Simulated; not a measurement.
# Na + BrH (NaHBr) radical: an exchange reaction of three atoms

A grid of calculations on Na + BrH (the system Na + BrH), spin multiplicity 2, to see where the energy is lowest and how it rises around there.

Computed with an electronic-structure code. Level: UKS PBE0-D4/def2-SVPD.

## 1. Reference run: HBr, relaxed

Contents of input.yaml:

```yaml
crystal:
  periodic: [false, false, false]
  atoms:
    - { symbol: Br, position_ang: [0.0, 0.0, 0.0] }
    - { symbol: H, position_ang: [1.51, 0.0, 0.0] }
basis:
  gaussian: { orbitals: def2-SVPD }
hamiltonian:
  xc: pbe0
  dispersion: d4
output:
  forces: true
relax:
  f_tol: 0.003
  max_steps: 120
```

Command:

```sh
dft run input.yaml --threads 1 --pin off --max-ram 2560MiB --backend cpu --events-out ev --progress --plain --runs-dir out
```

The program printed, shortened:

```text
Warning: RAYON_NUM_THREADS=1 ignored (pool sized by the plan → 1); use --threads N
[...]
Functional definition: PBE0
[...]
498 factors; integrals over basis functions are off by at most 5.8e-4 eV
[...]
mean field -70046.09452384 eV, -2574.1464948028 hartree, gradient 2.0e-5 eV, S^2 0.000000; 0 other end points of the search recorded, 0 dependent functions left out
[...]
reference -70046.09455717 eV, -2574.1464960277 hartree; 18, 18 occupied and 31, 31 virtual orbitals, 498 factors
relax step   1: F+E_penalty+E_count = -70046.10007212 eV  Δ(F+E_penalty+E_count) = +0.000e0 eV  max|allowed force component| = 1.838e0 eV/Å  Δτ_max = 0.0000 Å  (22 SCF iters, accepted)
[...]
relax step   4: F+E_penalty+E_count = -70046.18523746 eV  Δ(F+E_penalty+E_count) = +6.981e-7 eV  max|allowed force component| = 7.317e-3 eV/Å  Δτ_max = 0.0002 Å  (17 SCF iters, rejected (line search))
[...]
relax step   5: F+E_penalty+E_count = -70046.18523848 eV  Δ(F+E_penalty+E_count) = -3.196e-7 eV  max|allowed force component| = 6.418e-6 eV/Å  Δτ_max = 0.0001 Å  (17 SCF iters, accepted)
498 factors; integrals over basis functions are off by at most 5.6e-4 eV
mean field -70046.17971811 eV, -2574.1496256348 hartree, gradient 2.9e-6 eV, S^2 0.000000; 1 other end points of the search recorded, 0 dependent functions left out
[...]
reference -70046.17975167 eV, -2574.1496268678 hartree; 18, 18 occupied and 31, 31 virtual orbitals, 498 factors
Total energy: -70046.18527203 eV, -2574.1498297375 hartree
Atom 0 at     0.043150    -0.000000    -0.000000 Å, force     0.000006    -0.000000     0.000000 eV/Å
Atom 1 at     1.466850     0.000000     0.000000 Å, force    -0.000006     0.000000    -0.000000 eV/Å
Dipole moment:     0.185130     0.000000    -0.000000 e Å
```

Wall time 4.2 s (1 thread of Arm Neoverse V1, shared host); peak memory 0.089 GiB.

Step by step:

```
step  energy from step 1 (eV)  largest force component (eV/Å)
   1                   0.0000                          1.8378
   2                  -0.0851                          0.0747
   3                  -0.0852                          0.0041
   4                  -0.0852                          0.0073
   5                  -0.0852                          0.0000
```

The bond:

```
  bond  before (Å)  after (Å)  change (Å)
Br1–H2       1.510      1.424      -0.086
```

## 2. The grid

First coordinate, distance Na1–Br2: 17 values from 2.288 to 4.288 Å. Second coordinate, distance Br2–H3: 17 values from 1.208 to 3.208 Å.

Nothing else is relaxed (the angle Na1–Br2–H3 is fixed at 180 degrees). Energies count from Na far from the relaxed BrH (each part in its own basis). Points are written as (first, second).

Of the runs on the grid, 3 are shown in the steps below; the others differ only in the two coordinates.

## 3. Point (3.664 Å, 1.649 Å)

Contents of input.yaml:

```yaml
crystal:
  periodic: [false, false, false]
  atoms:
    - { symbol: Na, position_ang: [-3.664, 0.0, 0.0] }
    - { symbol: Br, position_ang: [0.0, 0.0, 0.0] }
    - { symbol: H, position_ang: [1.649, 0.0, 0.0] }
magnetization:
  spin_polarized: true
  initial_magnetization: 1
basis:
  gaussian: { orbitals: def2-SVPD }
hamiltonian:
  xc: pbe0
  dispersion: d4
output:
  forces: true
```

Command:

```sh
dft run input.yaml --threads 1 --pin off --max-ram 2560MiB --backend cpu --events-out ev --progress --plain --runs-dir out
```

The program printed, shortened:

```text
Warning: RAYON_NUM_THREADS=1 ignored (pool sized by the plan → 1); use --threads N
[...]
[... 1 set-up line as earlier in the session ...]
[...]
633 factors; integrals over basis functions are off by at most 1.2e-3 eV
[...]
mean field -74457.28128605 eV, -2736.2546183043 hartree, gradient 6.9e-5 eV, S^2 0.752220; 0 other end points of the search recorded, 0 dependent functions left out
[...]
reference -74457.28132382 eV, -2736.2546196924 hartree; 24, 23 occupied and 43, 44 virtual orbitals, 633 factors
Total energy: -74457.33245029 eV, -2736.2564985555 hartree
Atom 0 at    -3.664000     0.000000     0.000000 Å, force     0.173837     0.000000     0.000000 eV/Å
Atom 1 at     0.000000     0.000000     0.000000 Å, force     2.239960    -0.000000     0.000000 eV/Å
Atom 2 at     1.649000     0.000000     0.000000 Å, force    -2.413797     0.000000     0.000000 eV/Å
Dipole moment:    -0.433530    -0.000000     0.000000 e Å
```

It took 3.7 s on 1 thread of Arm Neoverse V1, shared host; peak memory 0.16 GiB.

On the map this point reads 24 kJ/mol.

## 4. The run at (3.664 Å, 1.435 Å)

input.yaml: that of step 3 with these lines changed.

```diff
@@ -5,3 +5,3 @@
     - { symbol: Br, position_ang: [0.0, 0.0, 0.0] }
-    - { symbol: H, position_ang: [1.649, 0.0, 0.0] }
+    - { symbol: H, position_ang: [1.435, 0.0, 0.0] }
 magnetization:
```

Command:

```sh
dft run input.yaml --threads 1 --pin off --max-ram 2560MiB --backend cpu --events-out ev --progress --plain --runs-dir out
```

The program printed, shortened:

```text
Warning: RAYON_NUM_THREADS=1 ignored (pool sized by the plan → 1); use --threads N
[...]
[... 1 set-up line as earlier in the session ...]
[...]
633 factors; integrals over basis functions are off by at most 1.3e-3 eV
[...]
mean field -74457.60764420 eV, -2736.2666117453 hartree, gradient 2.9e-5 eV, S^2 0.750175; 0 other end points of the search recorded, 0 dependent functions left out
[...]
reference -74457.60768165 eV, -2736.2666131213 hartree; 24, 23 occupied and 43, 44 virtual orbitals, 633 factors
Total energy: -74457.65886267 eV, -2736.2684939891 hartree
Atom 0 at    -3.664000     0.000000     0.000000 Å, force    -0.003824    -0.000000    -0.000000 eV/Å
Atom 1 at     0.000000     0.000000     0.000000 Å, force    -0.077134     0.000000     0.000000 eV/Å
Atom 2 at     1.435000     0.000000     0.000000 Å, force     0.080958    -0.000000    -0.000000 eV/Å
Dipole moment:     0.074394    -0.000000    -0.000000 e Å
```

Wall time 3.8 s (1 thread of Arm Neoverse V1, shared host); peak memory 0.16 GiB.

That is −8 kJ/mol from the zero.

## 5. Point (2.847 Å, 1.435 Å)

input.yaml: that of step 4 with these lines changed.

```diff
@@ -3,3 +3,3 @@
   atoms:
-    - { symbol: Na, position_ang: [-3.664, 0.0, 0.0] }
+    - { symbol: Na, position_ang: [-2.847, 0.0, 0.0] }
     - { symbol: Br, position_ang: [0.0, 0.0, 0.0] }
```

Command:

```sh
dft run input.yaml --threads 1 --pin off --max-ram 2560MiB --backend cpu --events-out ev --progress --plain --runs-dir out
```

The program printed, shortened:

```text
Warning: RAYON_NUM_THREADS=1 ignored (pool sized by the plan → 1); use --threads N
[...]
[... 1 set-up line as earlier in the session ...]
[...]
633 factors; integrals over basis functions are off by at most 1.3e-3 eV
[...]
mean field -74457.49309542 eV, -2736.2624021552 hartree, gradient 4.4e-5 eV, S^2 0.750838; 0 other end points of the search recorded, 0 dependent functions left out
[...]
reference -74457.49313262 eV, -2736.2624035222 hartree; 24, 23 occupied and 43, 44 virtual orbitals, 633 factors
Total energy: -74457.51728664 eV, -2736.2632911662 hartree
Atom 0 at    -2.847000     0.000000     0.000000 Å, force    -0.426306    -0.000000     0.000000 eV/Å
Atom 1 at     0.000000     0.000000     0.000000 Å, force    -0.314564     0.000000    -0.000000 eV/Å
Atom 2 at     1.435000     0.000000     0.000000 Å, force     0.740871    -0.000000     0.000000 eV/Å
Dipole moment:     0.113782     0.000000    -0.000000 e Å
```

It took 3.9 s on 1 thread of Arm Neoverse V1, shared host; peak memory 0.16 GiB.

Energy on the map's scale: 6 kJ/mol.

## 6. Energy over the grid

289 points were computed. Energies in kJ/mol, from Na far from the relaxed BrH (each part in its own basis); the table lists every other line.

```tsv
distance Br2–H3 (Å) ↓, distance Na1–Br2 (Å) →	2.288	2.422	2.618	2.847	3.100	3.374	3.664	3.969	4.288
3.208	37	19	18	35	63	95	128	161	191
2.889	38	20	18	35	63	94	127	160	189
2.584	40	22	19	36	63	94	126	157	184
2.294	45	26	23	38	63	91	120	147	170
2.020	54	34	28	38	57	78	99	117	133
1.767	65	41	27	27	35	43	52	61	68
1.538	69	40	17	7	3	1	1	3	6
1.342	97	66	39	23	14	8	5	4	5
1.208	182	150	123	106	95	88	84	83	83
```

On the same grid, ⟨S²⟩ (ħ²):

| distance Br2–H3 (Å) ↓, distance Na1–Br2 (Å) → | 2.288 | 2.422 | 2.618 | 2.847 | 3.100 | 3.374 | 3.664 | 3.969 | 4.288 |
| --- | --- | --- | --- | --- | --- | --- | --- | --- | --- |
| 3.208 | 0.750 | 0.750 | 0.750 | 0.750 | 0.750 | 0.750 | 0.751 | 0.751 | 0.757 |
| 2.889 | 0.751 | 0.751 | 0.751 | 0.751 | 0.751 | 0.752 | 0.753 | 0.757 | 0.777 |
| 2.584 | 0.752 | 0.752 | 0.752 | 0.752 | 0.754 | 0.756 | 0.762 | 0.777 | 0.810 |
| 2.294 | 0.753 | 0.754 | 0.755 | 0.757 | 0.761 | 0.769 | 0.783 | 0.802 | 0.823 |
| 2.020 | 0.757 | 0.758 | 0.760 | 0.765 | 0.771 | 0.778 | 0.783 | 0.784 | 0.783 |
| 1.767 | 0.759 | 0.760 | 0.761 | 0.762 | 0.762 | 0.760 | 0.758 | 0.755 | 0.753 |
| 1.538 | 0.754 | 0.753 | 0.753 | 0.752 | 0.752 | 0.751 | 0.751 | 0.750 | 0.750 |
| 1.342 | 0.750 | 0.750 | 0.750 | 0.750 | 0.750 | 0.750 | 0.750 | 0.750 | 0.750 |
| 1.208 | 0.750 | 0.750 | 0.750 | 0.750 | 0.750 | 0.750 | 0.750 | 0.750 | 0.750 |

On the same grid, largest force on an atom (eV/Å):

```tsv
distance Br2–H3 (Å) ↓, distance Na1–Br2 (Å) →	2.288	2.422	2.618	2.847	3.100	3.374	3.664	3.969	4.288
3.208	2.1	0.7	0.4	1.0	1.2	1.2	1.2	1.0	0.9
2.889	2.1	0.7	0.4	1.0	1.2	1.2	1.2	1.0	0.9
2.584	2.1	0.8	0.5	1.0	1.2	1.1	1.1	1.0	0.8
2.294	2.2	0.8	0.5	1.0	1.1	1.0	1.0	0.8	0.9
2.020	2.3	0.9	0.3	0.7	0.8	0.9	1.3	1.7	2.0
1.767	2.5	1.3	0.6	0.8	1.4	1.9	2.4	2.8	3.1
1.538	2.9	1.7	1.0	0.9	1.1	1.4	1.7	1.9	2.0
1.342	3.6	3.5	3.4	3.3	3.1	3.0	2.9	2.8	2.8
1.208	10.4	10.4	10.4	10.3	10.3	10.2	10.1	10.1	10.1
```

Energy (kJ/mol) at eleven even steps along the easiest path on the interpolated surface, from (2.515 Å, 3.208 Å): 16, 16, 18, 22, 28, 23, 0, −5, −7, −7, −7.

## 7. Results

| quantity | value |
| --- | --- |
| lowest point | (3.664 Å, 1.435 Å), −8 kJ/mol |
| highest computed point | (4.288 Å, 3.208 Å), 198 kJ/mol above the lowest |
| ⟨S²⟩ (ħ²) | 0.750 at (3.664 Å, 1.208 Å) to 0.823 at (4.288 Å, 2.294 Å); 0.750 at the lowest point |
| largest force on an atom (eV/Å) | 0.0 at (3.815 Å, 1.435 Å) to 10.4 at (2.288 Å, 1.208 Å); 0.1 at the lowest point |
| time for the whole task | 24 min on 1 thread, shared host |

The lowest computed point is at (3.664 Å, 1.435 Å), −8 kJ/mol from Na far from the relaxed BrH (each part in its own basis). The highest computed point, (4.288 Å, 3.208 Å), lies 198 kJ/mol above the lowest. Two valleys reach the map's edge, at (2.515 Å, 3.208 Å) and at (4.288 Å, 1.435 Å). On the interpolated surface the pass between them lies about 13 kJ/mol above the first of these points and 36 kJ/mol above the second.
